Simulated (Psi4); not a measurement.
**AlNH3OF (SMILES [NH2][Al]([OH])[F]): SVWN5/cc-pVDZ**

What is the energy change on altering one bond length of AlNH3OF at SVWN5/cc-pVDZ? Input form: a Python script.

Program for the calculation: Psi4 1.11.

1 further run of the same task is left out (set aside as unsound or not needed).

### Step 1. The structure to begin with

The species is AlNH3OF (7 atoms), meant as a singlet with charge 0. SMILES: `[NH2][Al]([OH])[F]`. The coordinates come from a PBE0-D4/def2-TZVP relaxation. This is one conformer, not always the lowest.

Bond lengths: N1–Al2 1.755 Å, Al2–O3 1.685 Å, Al2–F4 1.644 Å, N1–H5 1.006 Å, N1–H6 1.006 Å, O3–H7 0.954 Å. Angles: N1–Al2–O3 124.9°, N1–Al2–F4 118.1°, O3–Al2–F4 117.0°, Al2–N1–H5 123.7°, Al2–N1–H6 125.7°, Al2–O3–H7 124.9°, H5–N1–H6 110.6°.

### Step 2. Energy and forces at SVWN5/cc-pVDZ

alfh3no.xyz

```xyz
7
AlFH3NO
N     -0.569800     0.926800    -0.530800
Al    -0.133300    -0.630000     0.151800
O      1.368400    -1.004200     0.819000
F     -1.265600    -1.822100     0.146500
H     -1.473200     1.130200    -0.925100
H      0.029600     1.732300    -0.586700
H      2.105200    -0.401000     0.879500
```

alfh3no.py

```python
import psi4

psi4.set_memory('2200 MB')
psi4.set_num_threads(1)
psi4.core.set_output_file('alfh3no.out', False)

with open('alfh3no.xyz') as f:
    atoms = ''.join(f.readlines()[2:])
molecule = psi4.geometry('0 1\n' + atoms + 'symmetry c1')

psi4.set_options({
    'basis': 'cc-pVDZ',
    'puream': True,
    'e_convergence': 1e-09,
    'd_convergence': 1e-08,
    'scf_type': 'pk',
    'dft_radial_points': 99,
    'dft_spherical_points': 590,
})

E, wfn = psi4.gradient("scf", dft_functional={"name": "SVWN5", "x_functionals": {"LDA_X": {}}, "c_functionals": {"LDA_C_VWN": {}}}, molecule=molecule, return_wfn=True)
print('gradient / Eh bohr^-1')
print(E.np.round(6))
print(f'energy = {wfn.energy():.10f} Eh')
for k, v in sorted(psi4.core.scalar_variables().items()):
    print(f'{k:45s} {v:18.10f}')
```

Launch:

```bash
$ python alfh3no.py
```

alfh3no.out:

```text
gradient() will perform analytic gradient computation.

   => Loading Basis Set <=

    Name: CC-PVDZ
    Role: ORBITAL
    Keyword: BASIS

         ---------------------------------------------------------
                                   SCF
                              RKS Reference
                        1 Threads,   2098 MiB Core
         ---------------------------------------------------------

  ==> Geometry <==

    Molecular point group: c1
    Full point group: C1

    Geometry (in Angstrom), charge = 0, multiplicity = 1:

       Center              X                  Y                   Z               Mass
    ------------   -----------------  -----------------  -----------------  -----------------
         N           -0.404413682865     1.587783717445    -0.681541865589    14.003074004430
         AL           0.032086317135     0.030983717445     0.001058134411    26.981538530000
         O            1.533786317135    -0.343216282555     0.668258134411    15.994914619570
         F           -1.100213682865    -1.161116282555    -0.004241865589    18.998403162730
         H           -1.307813682865     1.791183717445    -1.075841865589     1.007825032230
         H            0.194986317135     2.393283717445    -0.737441865589     1.007825032230
         H            2.270586317135     0.259983717445     0.728758134411     1.007825032230

  Running in c1 symmetry.

  Rotational constants: A =      0.22055  B =      0.20745  C =      0.10690 [cm^-1]
  Rotational constants: A =   6611.77725  B =   6219.08891  C =   3204.71204 [MHz]
  Nuclear repulsion =  160.681135521526329

  Charge       = 0
  Multiplicity = 1
  Electrons    = 40
  Nalpha       = 20
  Nbeta        = 20

  ==> Algorithm <==

  SCF Algorithm Type is PK.
  DIIS enabled.
  MOM disabled.
  Fractional occupation disabled.
  Guess Type is SAD.
  Energy threshold   = 1.00e-09
  Density threshold  = 1.00e-08
  Integral threshold = 1.00e-12

  ==> Primary Basis <==

  Basis Set: CC-PVDZ
    Blend: CC-PVDZ
    Number of shells: 35
    Number of basis functions: 75
    Number of Cartesian functions: 79
    Spherical Harmonics?: true
    Max angular momentum: 2

  ==> DFT Potential <==

   => LibXC <=

    Version 7.1.2

   => Composite Functional: SVWN5 <=

    Slater exchange
    Vosko, Wilk & Nusair (VWN5)

    Deriv               =              1
    GGA                 =          FALSE
    Meta                =          FALSE

    Exchange Hybrid     =          FALSE
    MP2 Hybrid          =          FALSE

   => Exchange Functionals <=

    1.0000         XC_LDA_X

   => Correlation Functionals <=

    1.0000     XC_LDA_C_VWN

   => LibXC Density Thresholds  <==

    XC_LDA_C_VWN:  1.00E-15
    XC_LDA_X:  1.00E-15

   => Molecular Quadrature <=

    Radial Scheme          =       TREUTLER
    Pruning Scheme         =           NONE
    Nuclear Scheme         =       TREUTLER

    Blocking Scheme        =         OCTREE
    BS radius alpha        =              1
    Pruning alpha          =              1
    Radial Points          =             99
    Spherical Points       =            590
    Total Points           =         391248
    Total Blocks           =           2827
    Max Points             =            256
    Max Functions          =             75
    Weights Tolerance      =       1.00E-15

  ==> Integral Setup <==

  Using in-core PK algorithm.
   Calculation information:
      Number of atoms:                   7
      Number of AO shells:              35
      Number of primitives:            131
      Number of atomic orbitals:        79
      Number of basis functions:        75

      Integral cutoff                 1.00e-12
      Number of threads:                 1

  Performing in-core PK
  Using 8125350 doubles for integral storage.
  We computed 188762 shell quartets total.
  Whereas there are 198765 unique shell quartets.

  ==> DiskJK: Disk-Based J/K Matrices <==

    J tasked:                  Yes
    K tasked:                   No
    wK tasked:                  No
    Memory [MiB]:             1407
    Schwarz Cutoff:          1E-12

  Cached 100.0% of DFT collocation blocks in 0.162 [GiB].

  Minimum eigenvalue in the overlap matrix is 1.5518661231E-02.
  Reciprocal condition number of the overlap matrix is 3.4325959791E-03.
    Using symmetric orthogonalization.

  ==> Pre-Iterations <==

  SCF Guess: Superposition of Atomic Densities via on-the-fly atomic UHF (no occupation information).

   -------------------------
    Irrep   Nso     Nmo
   -------------------------
     A         75      75
   -------------------------
    Total      75      75
   -------------------------

  ==> Iterations <==

                        Total Energy        Delta E     RMS |[F,P]|

   @RKS iter SAD:  -470.81675388642839   -4.70817e+02   0.00000e+00
   @RKS iter   1:  -470.90682380245312   -9.00699e-02   1.66633e-02 DIIS/ADIIS
   @RKS iter   2:  -469.08008326344668    1.82674e+00   2.95270e-02 DIIS/ADIIS
   @RKS iter   3:  -471.51302822495722   -2.43294e+00   2.30532e-03 DIIS/ADIIS
   @RKS iter   4:  -471.51566462991559   -2.63640e-03   2.32852e-03 DIIS/ADIIS
   @RKS iter   5:  -471.52574224715943   -1.00776e-02   4.27556e-04 DIIS/ADIIS
   @RKS iter   6:  -471.52621207127180   -4.69824e-04   1.14319e-04 DIIS/ADIIS
   @RKS iter   7:  -471.52622329602241   -1.12248e-05   8.10878e-05 DIIS
   @RKS iter   8:  -471.52623966954656   -1.63735e-05   7.65807e-06 DIIS
   @RKS iter   9:  -471.52623979434935   -1.24803e-07   1.09846e-06 DIIS
   @RKS iter  10:  -471.52623979732044   -2.97109e-09   1.74881e-07 DIIS
   @RKS iter  11:  -471.52623979740031   -7.98650e-11   2.48877e-08 DIIS
   @RKS iter  12:  -471.52623979740252   -2.21689e-12   2.93827e-09 DIIS
  Energy and wave function converged.

  ==> Post-Iterations <==

   Electrons on quadrature grid:
      Ntotal   =   40.0000005326 ; deviation = 5.326e-07

    Orbital Energies [Eh]
    ---------------------

    Doubly Occupied:

       1A    -55.129257     2A    -24.052153     3A    -18.594959
       4A    -13.838666     5A     -3.917156     6A     -2.549567
       7A     -2.547528     8A     -2.545722     9A     -1.021254
      10A     -0.882105    11A     -0.750852    12A     -0.459609
      13A     -0.435396    14A     -0.394087    15A     -0.359816
      16A     -0.336069    17A     -0.324470    18A     -0.286676
      19A     -0.275706    20A     -0.223031

    Virtual:

      21A     -0.041208    22A      0.006687    23A      0.041434
      24A      0.048680    25A      0.092960    26A      0.103802
      27A      0.137488    28A      0.196764    29A      0.229872
      30A      0.276406    31A      0.285603    32A      0.311192
      33A      0.331669    34A      0.411724    35A      0.517578
      36A      0.530867    37A      0.585683    38A      0.662990
      39A      0.700586    40A      0.733070    41A      0.826564
      42A      0.907028    43A      0.938244    44A      1.042115
      45A      1.094377    46A      1.182020    47A      1.185978
      48A      1.222007    49A      1.258760    50A      1.313287
      51A      1.353559    52A      1.420749    53A      1.438505
      54A      1.608357    55A      1.721478    56A      1.876303
      57A      1.932493    58A      1.999013    59A      2.052801
      60A      2.070567    61A      2.168925    62A      2.288589
      63A      2.338436    64A      2.568303    65A      2.669027
      66A      2.699634    67A      2.835210    68A      2.849502
      69A      2.893633    70A      3.508079    71A      3.522437
      72A      3.527592    73A      3.550020    74A      3.602749
      75A      3.618644

    Final Occupation by Irrep:
              A
    DOCC [    20 ]
    NA   [    20 ]
    NB   [    20 ]

  @RKS Final Energy:  -471.52623979740252

   => Energetics <=

    Nuclear Repulsion Energy =            160.6811355215263291
    One-Electron Energy =                -977.1545903602986982
    Two-Electron Energy =                 388.1306701210360188
    DFT Exchange-Correlation Energy =     -43.1834550796662242
    Empirical Dispersion Energy =           0.0000000000000000
    VV10 Nonlocal Energy =                  0.0000000000000000
    Total Energy =                       -471.5262397974025248

Computation Completed

Properties will be evaluated at   0.000000,   0.000000,   0.000000 [a0]

Properties computed using the SCF density matrix

 Multipole Moments:

 ------------------------------------------------------------------------------------
     Multipole            Electronic (a.u.)      Nuclear  (a.u.)        Total (a.u.)
 ------------------------------------------------------------------------------------

 L = 1.  Multiply by 2.5417464519 to convert [e a0] to [Debye]
 Dipole X            :         -1.6266125            2.1020419            0.4754294
 Dipole Y            :         -3.9204648            5.2268855            1.3064208
 Dipole Z            :          0.7377950           -1.0084989           -0.2707038
 Magnitude           :                                                    1.4163506

 ------------------------------------------------------------------------------------

	total time  =         10 seconds =       0.17 minutes

         ------------------------------------------------------------
                                   SCF GRAD
         ------------------------------------------------------------

  ==> Geometry <==

    Molecular point group: c1
    Full point group: C1

    Geometry (in Angstrom), charge = 0, multiplicity = 1:

       Center              X                  Y                   Z               Mass
    ------------   -----------------  -----------------  -----------------  -----------------
         N           -0.404413682865     1.587783717445    -0.681541865589    14.003074004430
         AL           0.032086317135     0.030983717445     0.001058134411    26.981538530000
         O            1.533786317135    -0.343216282555     0.668258134411    15.994914619570
         F           -1.100213682865    -1.161116282555    -0.004241865589    18.998403162730
         H           -1.307813682865     1.791183717445    -1.075841865589     1.007825032230
         H            0.194986317135     2.393283717445    -0.737441865589     1.007825032230
         H            2.270586317135     0.259983717445     0.728758134411     1.007825032230

  Nuclear repulsion =  160.681135521526329

  ==> Basis Set <==

  Basis Set: CC-PVDZ
    Blend: CC-PVDZ
    Number of shells: 35
    Number of basis functions: 75
    Number of Cartesian functions: 79
    Spherical Harmonics?: true
    Max angular momentum: 2

  ==> DirectJKGrad: Integral-Direct SCF Gradients <==

    Gradient:                    1
    J tasked:                  Yes
    K tasked:                   No
    wK tasked:                  No
    Integrals threads:           1
    Schwarz Cutoff:          1E-12

  ==> DFT Potential <==

   => LibXC <=

    Version 7.1.2

   => Composite Functional: SVWN5 <=

    Slater exchange
    Vosko, Wilk & Nusair (VWN5)

    Deriv               =              1
    GGA                 =          FALSE
    Meta                =          FALSE

    Exchange Hybrid     =          FALSE
    MP2 Hybrid          =          FALSE

   => Exchange Functionals <=

    1.0000         XC_LDA_X

   => Correlation Functionals <=

    1.0000     XC_LDA_C_VWN

   => LibXC Density Thresholds  <==

    XC_LDA_C_VWN:  1.00E-15
    XC_LDA_X:  1.00E-15

   => Molecular Quadrature <=

    Radial Scheme          =       TREUTLER
    Pruning Scheme         =           NONE
    Nuclear Scheme         =       TREUTLER

    Blocking Scheme        =         OCTREE
    BS radius alpha        =              1
    Pruning alpha          =              1
    Radial Points          =             99
    Spherical Points       =            590
    Total Points           =         391248
    Total Blocks           =           2827
    Max Points             =            256
    Max Functions          =             75
    Weights Tolerance      =       1.00E-15

  -Total Gradient:
     Atom            X                  Y                   Z
    ------   -----------------  -----------------  -----------------
       1       -0.002234378584     0.009405377644    -0.003977943099
       2       -0.004936074173    -0.016210943495     0.003692827066
       3        0.000279200837     0.015662610470    -0.005202777014
       4        0.015888511608     0.016783730781     0.000054637279
       5        0.014395604973    -0.002230846047     0.005940935416
       6       -0.010068540823    -0.012042495782     0.000436041911
       7       -0.013357120464    -0.011395479733    -0.000946008678

	total time  =          7 seconds =       0.12 minutes
```

Standard output:

```text
gradient / Eh bohr^-1
[[-2.2340e-03  9.4050e-03 -3.9780e-03]
 [-4.9360e-03 -1.6211e-02  3.6930e-03]
 [ 2.7900e-04  1.5663e-02 -5.2030e-03]
 [ 1.5889e-02  1.6784e-02  5.5000e-05]
 [ 1.4396e-02 -2.2310e-03  5.9410e-03]
 [-1.0069e-02 -1.2042e-02  4.3600e-04]
 [-1.3357e-02 -1.1395e-02 -9.4600e-04]]
energy = -471.5262397974 Eh
CURRENT ENERGY                                   -471.5262397974
CURRENT REFERENCE ENERGY                         -471.5262397974
DD SOLVATION ENERGY                                 0.0000000000
DFT FUNCTIONAL TOTAL ENERGY                      -471.5262397974
DFT TOTAL ENERGY                                 -471.5262397974
DFT VV10 ENERGY                                     0.0000000000
DFT XC ENERGY                                     -43.1834550797
GRID ELECTRONS ALPHA                               20.0000002663
GRID ELECTRONS BETA                                20.0000002663
GRID ELECTRONS TOTAL                               40.0000005326
NUCLEAR REPULSION ENERGY                          160.6811355215
ONE-ELECTRON ENERGY                              -977.1545903603
PCM POLARIZATION ENERGY                             0.0000000000
PE ENERGY                                           0.0000000000
SCF ITERATION ENERGY                             -471.5262397974
SCF ITERATIONS                                     12.0000000000
SCF TOTAL ENERGY                                 -471.5262397974
TWO-ELECTRON ENERGY                               388.1306701210
XC GRID RADIAL POINTS                              99.0000000000
XC GRID SPHERICAL POINTS                          590.0000000000
XC GRID TOTAL POINTS                           391248.0000000000
```

Wall time 18 s (1 thread of AMD EPYC 7R43 (Zen 3), shared host); peak memory 0.55 GiB.

[end of part 1 of 2]
